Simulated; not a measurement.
# Bi⁴⁺ in [Kr] 4d10 4f14 5s2 5p5.75 5d10 6s1.25: an all-electron calculation

Aim: the levels, the sizes of the orbitals and the parts of the energy of the bismuth ion Bi4+.

The numbers are computed with a radial shooting solver on a logarithmic mesh, Libxc functionals (scalar-relativistic Kohn-Sham, SOGGA, spin-unpolarised, spherical densities, finite nucleus), except any that are marked as measured or tabulated.

## 1. The system

- element: bismuth (Z = 83)
- charge: +4
- electrons: 79
- configuration: [Kr] 4d10 4f14 5s2 5p5.75 5d10 6s1.25
- nuclear rms radius: 5.5211 fm

In the logs a row gives level, spin channel, occupation and eigenvalue; Etot, Ekin, Encl (electron-nucleus), Eh (Hartree) and Exc are energies, all in hartree; err is the last residual, it the number of iterations.

## 2. The run

Input:

```text
Z 83
configuration [Kr] 4d10 4f14 5s2 5p5.75 5d10 6s1.25 6p0 7s0 5f0 6d0
relativity scalar-relativistic
functional sogga,pbe
spin unpolarised
nucleus finite rms 5.5211 fm
c 137.035999084
```

Started as:

```
python run_ks.py task.json out
```

The same process makes all the runs of this session.

Log:

```text
1s      1   2.0000       -3330.59162319
2s      1   2.0000        -599.79173532
2p      1   6.0000        -513.60584135
3s      1   2.0000        -145.98540775
3p      1   6.0000        -121.34777089
3d      1  10.0000         -96.52723611
4s      1   2.0000         -34.71611530
4p      1   6.0000         -26.63799234
4d      1  10.0000         -17.38536384
4f      1  14.0000          -7.19436500
5s      1   2.0000          -7.35943000
5p      1   5.7500          -5.07946013
5d      1  10.0000          -2.52008393
6s      1   1.2500          -1.88709733
6p      1   0.0000          -1.38368946
7s      1   0.0000          -0.82310091
5f      1   0.0000          -0.71754685
6d      1   0.0000          -0.84589925
Etot -21513.768575117374
Ekin 24381.822977797092
Encl -53642.541978354486
Eh 8133.80123109878
Exc -386.8508056587593
err 8.963287104027922e-09
it 14
```

Residual by iteration: 2.6e+01, 1.2e+01, 1.1e+00, 1.2e+00, 3.2e-02, 1.9e-02, 1.2e-02, 2.3e-03, 2.0e-05, 1.5e-05, 7.3e-06, 6.5e-07, 9.0e-09, 9.0e-09.

## 3. Shells

From the orbitals of this run (lengths in bohr):

```csv
level,occupation,energy (eV),<r>,outermost maximum (interpolated),90 % within,nodes
1s,2,-90630,0.01580,0.00967,0.0290,0
2s,2,-16321.2,0.06651,0.0562,0.103,1
2p,6,-13975.9,0.06055,0.0469,0.0989,0
3s,2,-3972.5,0.1717,0.159,0.252,2
3p,6,-3302.0,0.1738,0.159,0.260,1
3d,10,-2626.6,0.1575,0.129,0.244,0
4s,2,-944.67,0.3772,0.356,0.540,3
4p,6,-724.86,0.4026,0.376,0.583,2
4d,10,-473.08,0.4225,0.382,0.628,1
5s,2,-200.26,0.8296,0.770,1.18,4
4f,14,-195.77,0.4407,0.342,0.697,0
5p,5.75,-138.22,0.9441,0.859,1.36,3
5d,10,-68.575,1.198,1.03,1.78,2
6s,1.25,-51.351,1.937,1.77,2.75,5
6p,0,-37.652,2.330,2.11,3.32,4
6d,0,-23.018,3.197,2.94,4.56,3
5f,0,-19.525,2.701,2.23,4.19,1
```

Radial density 4πr²ρ:

```csv
r (bohr),4πr²ρ (e/bohr)
0.000606,6.293
0.000964,12.44
0.00153,23.70
0.00244,42.61
0.00385,69.48
0.00612,99.52
0.00973,116.2
0.0155,108.3
0.0246,107.5
0.0392,147.7
0.0623,145.6
0.0982,127.7
0.156,140.5
0.248,84.44
0.395,93.85
0.629,34.95
1.000,22.05
1.59,6.633
2.51,0.7854
3.99,0.01667
```

Electron localisation function: r (bohr), ELF and a bar.

```
 0.000606  1.00 ##############################
 0.000964  1.00 ##############################
  0.00153  1.00 ##############################
  0.00244  1.00 ##############################
  0.00385  1.00 ##############################
  0.00612  0.99 ##############################
  0.00973  0.94 ############################
   0.0155  0.59 ##################
   0.0246  0.34 ##########
   0.0392  0.68 #####################
   0.0623  0.61 ##################
   0.0982  0.40 ############
    0.156  0.70 #####################
    0.248  0.30 #########
    0.395  0.72 #####################
    0.629  0.31 #########
    1.000  0.67 ####################
     1.59  0.42 #############
     2.51  0.17 #####
     3.99  0.02 #
```

Slater integrals of the outer shells (eV):

```csv
integral,shells,value
F0,"6s, 6s",12.628
F0,"6s, 5d",14.756
G2,"6s, 5d",3.110
F0,"6s, 5p",15.369
G1,"6s, 5p",1.314
F0,"6s, 4f",16.521
G3,"6s, 4f",0.540
F0,"6s, 6p",11.366
G1,"6s, 6p",7.214
F0,"5d, 5d",20.469
```

X-ray form factor f at sin θ/λ (1/Å): 0.05: 78.34, 0.15: 73.62, 0.25: 66.41, 0.4: 55.58, 0.6: 44.61, 1: 30.77, 1.5: 20.37.

## 4. Summary of results

| quantity | value |
| --- | --- |
| total energy | -21513.7686 hartree |
| exchange-correlation share of it | 1.80 % |
| −T/E | 1.1333 |
| highest occupied level | 6s, -51.351 eV |
| most extended occupied level | 6s, <r> = 1.94 bohr |
| radius at density 0.001 e/bohr³ | 3.23 bohr |
| maxima of the radial density | 4 |

6 principal shells are occupied and 4 maxima appear in the radial density; where shells overlap, one shows as a shoulder or not at all. Relativity lifts −T/E to 1.133. This is not the tabulated ground configuration, so its levels and sizes aren't those of the ground state, and no measured value stands beside it.

Cost: the run behind this took 0.21 s on one thread (processor not recorded).
